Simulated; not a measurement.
# Au6N: reference runs

Aim: a first look at Au6N with PBE, on the cell as given.

Program: an electronic-structure code. These are calculated values, not measurements. Logs are shortened: lines on timing, memory, paths and dates and some standing lists are left out, and cuts for length are marked.

### 1 The cell of the first run

The cell holds a slab with vacuum, 14 atoms: a = 5.786 Å, b = 5.786 Å, c = 23.824 Å, α = 90.00°, β = 90.00°, γ = 120.00°.

### 2 Single point, PBE

Contents of input.yaml:

```yaml
crystal:
  lattice:
    - [5.7855476837, 0.0, 0.0]
    - [-2.8927738418, 5.0104312689, 0.0]
    - [0.0, 0.0, 23.8238799025]
  atoms:
    - { symbol: Au, position: [0.3333333333, 0.1666666667, 0.3357975289] }
    - { symbol: Au, position: [0.3333333333, 0.6666666667, 0.3357975289] }
    - { symbol: Au, position: [0.8333333333, 0.1666666667, 0.3357975289] }
    - { symbol: Au, position: [0.8333333333, 0.6666666667, 0.3357975289] }
    - { symbol: Au, position: [0.6666666667, 0.3333333333, 0.4349392288] }
    - { symbol: Au, position: [0.6666666667, 0.8333333333, 0.4349392288] }
    - { symbol: Au, position: [0.1666666667, 0.3333333333, 0.4349392288] }
    - { symbol: Au, position: [0.1666666667, 0.8333333333, 0.4349392288] }
    - { symbol: Au, position: [0.0, 0.5, 0.5340809287] }
    - { symbol: Au, position: [0.0, 0.0, 0.5340809287] }
    - { symbol: Au, position: [0.5, 0.5, 0.5340809287] }
    - { symbol: Au, position: [0.5, 0.0, 0.5340809287] }
    - { symbol: "N", position: [0.5, 0.0, 0.6591655082] }
    - { symbol: "N", position: [0.5, 0.0, 0.7053376684] }
hamiltonian:
  xc: pbe
  pseudopotentials: { kind: paw }
kpoints:
  mp_grid: { grid: [6, 6, 1] }
scf:
  occupations: { method: fermi_dirac, width: 0.05 }
output:
  forces: true
  eigenvalues: true
  write_density: true
  write_potential: true
  elf: true
  volumetric_format: npy
efield:
  axis: 3
  dipole_correction: true
  ramp_width: 0.04
```

Potentials or basis: built-in PAW.

On the command line:

```
> dft run input.yaml --threads 4 --pin off --max-ram 11264MiB --backend cpu --events-out ev --progress --plain --runs-dir out
```

Output:

```text
Warning: RAYON_NUM_THREADS=4 ignored (pool sized by the plan → 4); use --threads N
Engine: dft, aarch64-unknown-linux-gnu
[... 81 lines left out ...]
  k-point 1: bands = ["-102.5929", "-102.5862", "-102.5857", "-102.5854", "-102.2280", "-102.2150", "-102.2107", "-102.2103", "-102.1885", "-102.1821", "-102.1817", "-102.1802", "-54.1517", "-54.1509", "-54.1462", "-54.0464", "-54.0396", "-54.0387", "-54.0301", "-54.0254", "-54.0241", "-54.0229", "-54.0020", "-53.9935", "-53.7805", "-53.7776", "-53.7708", "-53.7450", "-53.7438", "-53.7395", "-53.6733", "-53.6696", "-53.6613", "-53.6380", "-53.6378", "-53.6336", "-53.6292", "-53.6256", "-53.6111", "-53.6015", "-53.5945", "-53.5934", "-53.5868", "-53.5861", "-53.5689", "-53.5576", "-53.5569", "-53.5541", "-20.6184", "-6.0907", "-5.9467", "-4.3479", "-4.0347", "-4.0300", "-4.0145", "-3.9353", "-3.7917", "-3.7914", "-3.5885", "-3.5311", "-3.5296", "-3.2793", "-3.2395", "-3.2389", "-3.0317", "-2.9454", "-2.9377", "-2.8252", "-2.0239", "-2.0218", "-1.9817", "-1.8650", "-1.7480", "-1.7471", "-1.7444", "-1.7212", "-1.5997", "-1.5796", "-1.4354", "-1.4305", "-1.2839", "-1.2678", "-1.2179", "-1.1689", "-1.0269", "-0.8504", "-0.7950", "-0.7778", "-0.2487", "-0.2443", "-0.2413", "-0.2292", "-0.1096", "-0.0333", "0.0184", "0.0214", "0.0978", "0.3454", "0.5418", "0.5421", "0.5872", "0.6290", "0.6512", "0.6532", "0.6673", "0.7689", "0.7790", "0.8207", "0.8430", "0.9536", "0.9582", "1.1221", "1.1365", "1.1370", "1.1751", "1.5492", "1.6772", "2.5417", "2.9403", "2.9434", "3.7975", "3.8946", "3.9249", "5.0202", "5.2422", "5.2886", "5.6657", "5.6931", "6.5731", "6.5761", "6.8400", "7.0898", "7.1295", "7.3381", "7.9248", "8.0587", "8.2127", "8.7173", "8.7981", "9.2139", "9.3869", "9.6369", "10.5465"]
  k-point 2: bands = ["-102.5914", "-102.5875", "-102.5857", "-102.5854", "-102.2276", "-102.2145", "-102.2115", "-102.2103", "-102.1871", "-102.1833", "-102.1817", "-102.1804", "-54.1369", "-54.1360", "-54.1161", "-54.0547", "-54.0539", "-54.0416", "-54.0328", "-54.0293", "-54.0237", "-54.0226", "-54.0224", "-54.0012", "-53.7674", "-53.7608", "-53.7443", "-53.7311", "-53.7297", "-53.7109", "-53.6887", "-53.6822", "-53.6627", "-53.6549", "-53.6524", "-53.6523", "-53.6329", "-53.6312", "-53.6217", "-53.6095", "-53.6010", "-53.5939", "-53.5881", "-53.5860", "-53.5666", "-53.5599", "-53.5569", "-53.5543", "-20.6183", "-6.0383", "-5.4067", "-4.0641", "-4.0406", "-4.0312", "-3.8077", "-3.5367", "-3.4318", "-3.3884", "-3.3864", "-3.2495", "-3.2458", "-3.1721", "-2.9995", "-2.9993", "-2.8407", "-2.7746", "-2.4625", "-2.4582", "-2.1660", "-2.0897", "-2.0860", "-1.9523", "-1.9060", "-1.7535", "-1.7419", "-1.6760", "-1.6510", "-1.5051", "-1.5037", "-1.3313", "-1.2461", "-1.1799", "-1.1758", "-1.1720", "-1.0916", "-1.0887", "-1.0517", "-0.6408", "-0.5379", "-0.5246", "-0.5213", "-0.4597", "-0.3312", "-0.3302", "-0.2800", "-0.2791", "-0.2437", "-0.2372", "-0.2028", "-0.1499", "0.1232", "0.1266", "0.2224", "0.3041", "0.3166", "0.4260", "0.4297", "0.4822", "0.5475", "0.6178", "0.8172", "0.8306", "0.8551", "0.9163", "1.0646", "1.0671", "1.2114", "2.2990", "2.9039", "2.9053", "3.8409", "3.9557", "3.9850", "4.9331", "5.5627", "5.6111", "6.0798", "6.1156", "7.0368", "7.0435", "7.5279", "7.8122", "8.3931", "8.4179", "8.4446", "8.6820", "9.3336", "9.7110", "9.7542", "9.7719", "10.0124", "10.0765", "10.3048"]
  k-point 6: bands = ["-102.5886", "-102.5886", "-102.5883", "-102.5846", "-102.2274", "-102.2132", "-102.2132", "-102.2102", "-102.1846", "-102.1846", "-102.1833", "-102.1800", "-54.1085", "-54.1085", "-54.0885", "-54.0872", "-54.0872", "-54.0326", "-54.0325", "-54.0313", "-54.0255", "-54.0255", "-54.0242", "-54.0196", "-53.7399", "-53.7381", "-53.7177", "-53.7176", "-53.7127", "-53.7052", "-53.7028", "-53.6838", "-53.6838", "-53.6835", "-53.6583", "-53.6582", "-53.6525", "-53.6253", "-53.6235", "-53.6235", "-53.6084", "-53.5914", "-53.5914", "-53.5855", "-53.5623", "-53.5622", "-53.5598", "-53.5536", "-20.6183", "-6.0321", "-4.1436", "-4.1430", "-4.1418", "-4.0382", "-4.0380", "-3.1025", "-3.0511", "-3.0491", "-2.8265", "-2.7865", "-2.7513", "-2.7270", "-2.7043", "-2.7034", "-2.7027", "-2.6048", "-2.6039", "-2.5844", "-2.2721", "-2.2656", "-2.0437", "-2.0398", "-2.0392", "-1.8420", "-1.8397", "-1.8375", "-1.6712", "-1.6711", "-1.6518", "-1.5605", "-1.5594", "-1.5573", "-1.4553", "-1.0900", "-1.0786", "-1.0486", "-1.0323", "-1.0265", "-1.0243", "-1.0229", "-0.9344", "-0.9308", "-0.9175", "-0.4887", "-0.4859", "-0.4598", "-0.2924", "-0.2737", "-0.1097", "-0.1065", "-0.0813", "0.0791", "0.0791", "0.0992", "0.5168", "0.5181", "0.5257", "0.5956", "0.6106", "0.6334", "0.6337", "0.6372", "0.7199", "0.7585", "0.7590", "0.7646", "1.1522", "1.1530", "1.2217", "3.4005", "3.4018", "3.5295", "5.5402", "5.5577", "5.8064", "6.0181", "6.0458", "6.9826", "6.9853", "7.2293", "8.1771", "8.2201", "8.2295", "8.6940", "8.6944", "9.4198", "9.6222", "9.6304", "9.6304", "9.9795", "9.9810", "10.0656", "10.2663"]
```

rho_z.tsv:

```text
# z_ang	rho[e/angstrom^3]
# format = dft-planar-average/11
# lattice	5.785547684	-0.000000000	0.000000000
# lattice	-2.892773842	5.010431269	0.000000000
# lattice	0.000000000	0.000000000	23.823879902
# sites	14
# site	79	1.446386921	0.835071878	8.000000000
# site	79	0.000000000	3.340287513	8.000000000
# site	79	4.339160763	0.835071878	8.000000000
# site	79	2.892773842	3.340287513	8.000000000
# site	79	2.892773842	1.670143756	10.361939952
# site	79	1.446386921	4.175359391	10.361939952
# site	79	0.000000000	1.670143756	10.361939952
# site	79	-1.446386921	4.175359391	10.361939952
# site	79	-1.446386921	2.505215634	12.723879904
# site	79	0.000000000	0.000000000	12.723879904
# site	79	1.446386921	2.505215634	12.723879904
# site	79	2.892773842	-0.000000000	12.723879904
# site	7	2.892773842	-0.000000000	15.703879903
# site	7	2.892773842	-0.000000000	16.803879903
0.000000	7.187199e-6
0.148899	-7.583001e-6
0.297798	7.997847e-6
0.446698	-8.361191e-6
0.595597	8.774918e-6
0.744496	-9.168719e-6
[... 152 lines left out ...]
23.526081	6.421622e-6
23.674981	-6.786312e-6
```

v_z.tsv:

```text
# z_ang	v_es[eV]	v_tot_of_output_density[eV]	v_field[eV]	v_es_of_output_density[eV]	v_field_of_output_density[eV]
# format = dft-planar-average/11
# xc	pbe
# density_cutoff_ev	1680
# datasets	Au=:simpson_from_first_knot:soft	N=:simpson_from_first_knot:soft
# lattice	5.785547684	-0.000000000	0.000000000
# lattice	-2.892773842	5.010431269	0.000000000
# lattice	0.000000000	0.000000000	23.823879902
# sites	14
# site	79	1.446386921	0.835071878	8.000000000
# site	79	0.000000000	3.340287513	8.000000000
# site	79	4.339160763	0.835071878	8.000000000
# site	79	2.892773842	3.340287513	8.000000000
# site	79	2.892773842	1.670143756	10.361939952
# site	79	1.446386921	4.175359391	10.361939952
# site	79	0.000000000	1.670143756	10.361939952
# site	79	-1.446386921	4.175359391	10.361939952
# site	79	-1.446386921	2.505215634	12.723879904
# site	79	0.000000000	0.000000000	12.723879904
# site	79	1.446386921	2.505215634	12.723879904
# site	79	2.892773842	-0.000000000	12.723879904
# site	7	2.892773842	-0.000000000	15.703879903
# site	7	2.892773842	-0.000000000	16.803879903
0.000000	7.918769e0	7.724371e0	-1.443256e-1	7.918730e0	-1.442880e-1
0.148899	7.920720e0	7.766354e0	-1.034421e-1	7.920680e0	-1.034151e-1
0.297798	7.922531e0	7.812496e0	-5.828697e-2	7.922490e0	-5.827177e-2
0.446698	7.924488e0	7.858393e0	-1.313183e-2	7.924447e0	-1.312840e-2
0.595597	7.926292e0	7.901163e0	3.202331e-2	7.926251e0	3.201497e-2
0.744496	7.928256e0	7.946097e0	7.717845e-2	7.928214e0	7.715833e-2
[... 152 lines left out ...]
23.526081	7.915007e0	7.725267e0	-1.405627e-1	7.914969e0	-1.405260e-1
23.674981	7.916952e0	7.724986e0	-1.424441e-1	7.916913e0	-1.424070e-1
```

Wall time 20 s (4 threads of Arm Neoverse V2, shared host); peak memory 2.1 GiB.

Results:

```
Free energy                     : -158557.2421 eV
Largest force                   : 0.467 eV/Å
Band gap on the k mesh          : none (metal or under the smearing width)
Work function of the upper face : 4.94 eV
Work function of the lower face : 5.24 eV
Dipole across the slab          : 0.048 e·Å
```

Forces on the atoms (eV/Å):
```
Au  -0.010  0.006 -0.467
Au   0.000 -0.012 -0.467
Au   0.010  0.006 -0.467
Au   0.000  0.000 -0.441
Au   0.000 -0.008 -0.006
Au  -0.007  0.004 -0.006
Au   0.000  0.000 -0.008
Au   0.007  0.004 -0.006
Au   0.003 -0.002  0.431
Au   0.000  0.003  0.431
Au  -0.003 -0.002  0.431
Au   0.000  0.000  0.302
N    0.000  0.000 -0.124
N    0.000  0.000  0.396
```
